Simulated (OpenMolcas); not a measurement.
# Cl: a chain of runs

Aim: a series of 9 runs (ROHF/def2-TZVP, CASSCF(7,4)/def2-TZVP, CASPT2(7,4)/def2-TZVP, CASPT2[IPEA 0](7,4)/def2-TZVP, SC-NEVPT2(7,4)/def2-TZVP, PC-NEVPT2(7,4)/def2-TZVP, MC-PDFT[tPBE](7,4)/def2-TZVP, MC-PDFT[ftPBE](7,4)/def2-TZVP, and more) of Cl. 

The results are computed with OpenMolcas 26.06.

## 1. The energy at ROHF/def2-TZVP (run 1)

Contents of step1.inp:

```
&GATEWAY
  BasLib=$CurrDir
  Coord
  1
  angstrom
  Cl       0.000000       0.000000       0.000000
  Basis=def2-TZVP
  Group=NoSym

&SEWARD

&SCF
  UHF
  Spin=2
  PrOrbitals=0

&RASSCF
  FileOrb=$Project.UnaOrb
  Spin=2
  Nactel=1 0 0
  Inactive=8
  Ras2=1
  OutOrbitals=Canonical
  OrbListing=Nothing
```

The basis set def2-TZVP is read from a file made from the Basis Set Exchange's data (not shown).

Run with:

```bash
$ export MOLCAS_MEM=1860
$ pymolcas step1.inp > step1.log
```

Log:

```text
--- Start Module: gateway ---
[...]
--- Stop Module: gateway /rc=_RC_ALL_IS_WELL_ ---
[...]
      Basis functions           37
[...]
--- Start Module: scf ---
[...]
       Convergence after   8 Iterations
[...]
::    Total SCF energy                               -459.4768099224
[...]
      Total spin, S                                     0.5048760742
[...]
--- Stop Module: scf /rc=_RC_ALL_IS_WELL_ ---
--- Start Module: rasscf ---
[...]
      Number of active orbitals                  1
[...]
      Spin quantum number                      0.5
[...]
      Active orbitals                            1
[...]
      Number of CSFs                             1
[...]
      Number of root(s) required                 1
[...]
      Convergence after  7 iterations
[...]
      printout of CI-coefficients larger than  0.05 for root  1
      energy=    -459.471119
      conf/sym  1     Coeff  Weight
             1  u   1.00000 1.00000
      Natural orbitals and occupation numbers for root  1
      sym 1:   1.000000
      ************************************************************************************************************************
      *                                                    Final results                                                     *
[...]
::    RASSCF root number  1 Total energy:   -459.47111923
[...]
      Total electronic charge=   17.000000
      Total            charge=   -0.000000
[...]
      Dipole Moment (debye):
      Origin of the operator (angstrom)=    0.0000    0.0000    0.0000
                   X= -1.3319E-08               Y= -9.3008E-12               Z= -6.6848E-12           Total=  1.3319E-08
      Quadrupole Moment (debye*angstrom):
[...]
--- Stop Module: rasscf /rc=_RC_ALL_IS_WELL_ ---
[...]
```

Wall time 3.3 s (1 thread of Intel Xeon Platinum 8259CL at 2.50GHz (Skylake/Cascade Lake), shared host); peak memory 0.37 GiB.

## 2. The Cl atom: the energy at CASSCF(7,4)/def2-TZVP (run 2)

Contents of step2.input:

```
>>> EXPORT MOLCAS_PRINT=2

&gateway
 baslib=$CurrDir
 coord
 1
 angstrom
 Cl       0.000000       0.000000       0.000000
 basis=def2-TZVP
 group=NoSym

&seward

&rasscf
 fileorb=$CurrDir/step1.RasOrb
 spin=2
 nactel=7 0 0
 inactive=5
 ras2=4
 orblisting=Nothing
 orbappear=Compact
```

The basis set def2-TZVP is read from a file made from the Basis Set Exchange's data (not shown).

Run with:

```bash
$ export MOLCAS_MEM=1860
$ pymolcas step2.input > step2.log
```

Log:

```text
--- Start Module: gateway ---
[...]
--- Stop Module: gateway /rc=_RC_ALL_IS_WELL_ ---
--- Start Module: seward ---
[...]
      Basis functions           37
--- Stop Module: seward /rc=_RC_ALL_IS_WELL_ ---
[...]
--- Start Module: rasscf ---
[...]
      Number of active orbitals                  4
[...]
      Spin quantum number                      0.5
[...]
      Active orbitals                            4
[...]
      Number of CSFs                             4
[...]
      Number of root(s) required                 1
[...]
 ###    WARNING: Problems in orbital optimization.                           ###
 ###############################################################################
  Warning: In symmetry  1, orbital p=   6 has diagonal density matrix element D(p,p) close to two. (2 - D(p,p))=  0.000000E+00
[...]
 ###    WARNING: Problems in orbital optimization.                           ###
 ###############################################################################
  Warning: In symmetry  1, orbital p=   6 has diagonal density matrix element D(p,p) close to two. (2 - D(p,p))=  4.440892E-16
[...]
 ###    WARNING: Problems in orbital optimization.                           ###
 ###############################################################################
  Warning: In symmetry  1, orbital p=   6 has diagonal density matrix element D(p,p) close to two. (2 - D(p,p))= -8.881784E-16
[...]
      Convergence after  4 iterations
[...]
      printout of CI-coefficients larger than  0.05 for root  1
      energy=    -459.471119
      conf/sym  1111     Coeff  Weight
             1  222u   1.00000 1.00000
      Natural orbitals and occupation numbers for root  1
      sym 1:   2.000000   2.000000   2.000000   1.000000
      ************************************************************************************************************************
      *                                                    Final results                                                     *
[...]
::    RASSCF root number  1 Total energy:   -459.47111923
[...]
      Total electronic charge=   17.000000
      Total            charge=   -0.000000
[...]
      Dipole Moment (debye):
      Origin of the operator (angstrom)=    0.0000    0.0000    0.0000
                   X= -1.0754E-09               Y= -1.1392E-12               Z= -3.5713E-13           Total=  1.0754E-09
      Quadrupole Moment (debye*angstrom):
[...]
--- Stop Module: rasscf /rc=_RC_ALL_IS_WELL_ ---
[...]
```

It took 3.3 s on 1 thread of Intel Xeon Platinum 8259CL at 2.50GHz (Skylake/Cascade Lake), shared host; peak memory 0.37 GiB.

Run 3 isn't shown in full; the table further down has it.

## 3. The Cl atom: the energy at CASPT2[IPEA 0](7,4)/def2-TZVP (run 4)

Contents of step4.inp:

```
* Cl CASPT2

&GATEWAY
  BasLib=$CurrDir
  Coord
  1
  angstrom
  Cl       0.000000       0.000000       0.000000
  Basis=def2-TZVP
  Group=NoSym

&SEWARD

&RASSCF
  FileOrb=$CurrDir/step2.RasOrb
  Spin=2
  Nactel=7 0 0
  Inactive=5
  Ras2=4
  OrbListing=Nothing
  OrbAppear=Compact

&CASPT2
  IPEA=0
  Imaginary=0.1
  Frozen=5
```

The basis set def2-TZVP is read from a file made from the Basis Set Exchange's data (not shown).

Run with:

```bash
$ export MOLCAS_MEM=1860
$ pymolcas step4.inp > step4.log
```

Log:

```text
--- Start Module: gateway ---
[...]
--- Stop Module: gateway /rc=_RC_ALL_IS_WELL_ ---
[...]
      Basis functions           37
[...]
--- Start Module: rasscf ---
[...]
      Number of active orbitals                  4
[...]
      Spin quantum number                      0.5
[...]
      Active orbitals                            4
[...]
      Number of CSFs                             4
[...]
      Number of root(s) required                 1
[...]
 ###    WARNING: Problems in orbital optimization.                           ###
 ###############################################################################
  Warning: In symmetry  1, orbital p=   6 has diagonal density matrix element D(p,p) close to two. (2 - D(p,p))= -8.881784E-16
[...]
 ###    WARNING: Problems in orbital optimization.                           ###
 ###############################################################################
  Warning: In symmetry  1, orbital p=   6 has diagonal density matrix element D(p,p) close to two. (2 - D(p,p))=  0.000000E+00
[...]
 ###    WARNING: Problems in orbital optimization.                           ###
 ###############################################################################
  Warning: In symmetry  1, orbital p=   6 has diagonal density matrix element D(p,p) close to two. (2 - D(p,p))=  4.440892E-16
[...]
      Convergence after  4 iterations
[...]
      printout of CI-coefficients larger than  0.05 for root  1
      energy=    -459.471119
      conf/sym  1111     Coeff  Weight
             1  222u   1.00000 1.00000
      Natural orbitals and occupation numbers for root  1
      sym 1:   2.000000   2.000000   2.000000   1.000000
      ************************************************************************************************************************
      *                                                    Final results                                                     *
[...]
::    RASSCF root number  1 Total energy:   -459.47111923
[...]
      Total electronic charge=   17.000000
      Total            charge=   -0.000000
[...]
      Dipole Moment (debye):
      Origin of the operator (angstrom)=    0.0000    0.0000    0.0000
                   X= -1.0754E-09               Y= -1.1446E-12               Z= -3.3863E-13           Total=  1.0754E-09
      Quadrupole Moment (debye*angstrom):
[...]
--- Stop Module: rasscf /rc=_RC_ALL_IS_WELL_ ---
--- Start Module: caspt2 ---
[...]
      E2 (Variational):          -0.1680330516
      Total energy:            -459.6391522802
[...]
      Reference weight:           0.94023
[...]
::    CASPT2 Root  1     Total energy:   -459.63915228
[...]
--- Stop Module: caspt2 /rc=_RC_ALL_IS_WELL_ ---
[...]
```

It took 2.7 s on 1 thread of Intel Xeon Platinum 8259CL at 2.50GHz (Skylake/Cascade Lake), shared host; peak memory 0.37 GiB.

Runs 5 to 8 aren't shown in full; the table further down has their settings and results.

## 4. The Cl atom: the energy at MRCI(7,4)/def2-TZVP (run 9)

Contents of step9.input:

```
&GATEWAY
 BasLib=$CurrDir
 Coord
 1
 angstrom
 Cl       0.000000       0.000000       0.000000
 Basis=def2-TZVP
 Group=NoSym

&SEWARD

&RASSCF
 FileOrb=$CurrDir/step2.RasOrb
 Spin=2
 Nactel=7 0 0
 Inactive=5
 Ras2=4
 OrbListing=Nothing
 OrbAppear=Compact

&MOTRA
 LumOrb
 Frozen=5

&GUGA
 Electrons=7
 Spin=2
 Inactive=0
 Active=4
 CIAll=1

&MRCI
 SDCI
```

The basis set def2-TZVP is read from a file made from the Basis Set Exchange's data (not shown).

Run the same way, it converges to -459.64998 Eh (log not shown).

## 5. All runs side by side

| run | level | active rule | inactive | energy (Eh) | dipole moment (D) of the reference | wall time |
| --- | --- | --- | --- | --- | --- | --- |
| 1 | ROHF/def2-TZVP | – | – | -459.471119 | 0.00 | 3.3 s |
| 2 | CASSCF(7,4)/def2-TZVP | full valence | 5 | -459.471119 | 0.00 | 3.3 s |
| 3 | CASPT2(7,4)/def2-TZVP | full valence | 5 | -459.634320 | 0.00 | 2.8 s |
| 4 | CASPT2[IPEA 0](7,4)/def2-TZVP | full valence | 5 | -459.639152 | 0.00 | 2.7 s |
| 5 | SC-NEVPT2(7,4)/def2-TZVP | full valence | 5 | -459.613554 | 0.00 | 3.3 s |
| 6 | PC-NEVPT2(7,4)/def2-TZVP | full valence | 5 | -459.614317 | 0.00 | 2.7 s |
| 7 | MC-PDFT[tPBE](7,4)/def2-TZVP | full valence | 5 | -459.944903 | 0.00 | 3 s |
| 8 | MC-PDFT[ftPBE](7,4)/def2-TZVP | full valence | 5 | -460.034668 | 0.00 | 3.9 s |
| 9 | MRCI(7,4)/def2-TZVP | full valence | 5 | -459.649979 | 0.00 | 2.8 s |

## 6. What came out

| quantity | value |
| --- | --- |
| Cl atom, run 9: total energy | -459.64998 Eh |
| Cl atom, run 9: dipole moment (CASSCF density) | 0.00 D |

In words: Below the ROHF energy at the same shape and in the same basis (def2-TZVP): CASSCF(7,4) +0.0 mEh; CASPT2(7,4) -163.2 mEh; CASPT2[IPEA 0](7,4) -168.0 mEh; SC-NEVPT2(7,4) -142.4 mEh; PC-NEVPT2(7,4) -143.2 mEh; MRCI(7,4) -178.9 mEh. Active-space methods hold only the correlation inside their space unless a perturbation or CI step follows. All runs together took 28 s, the longest 3.9 s.
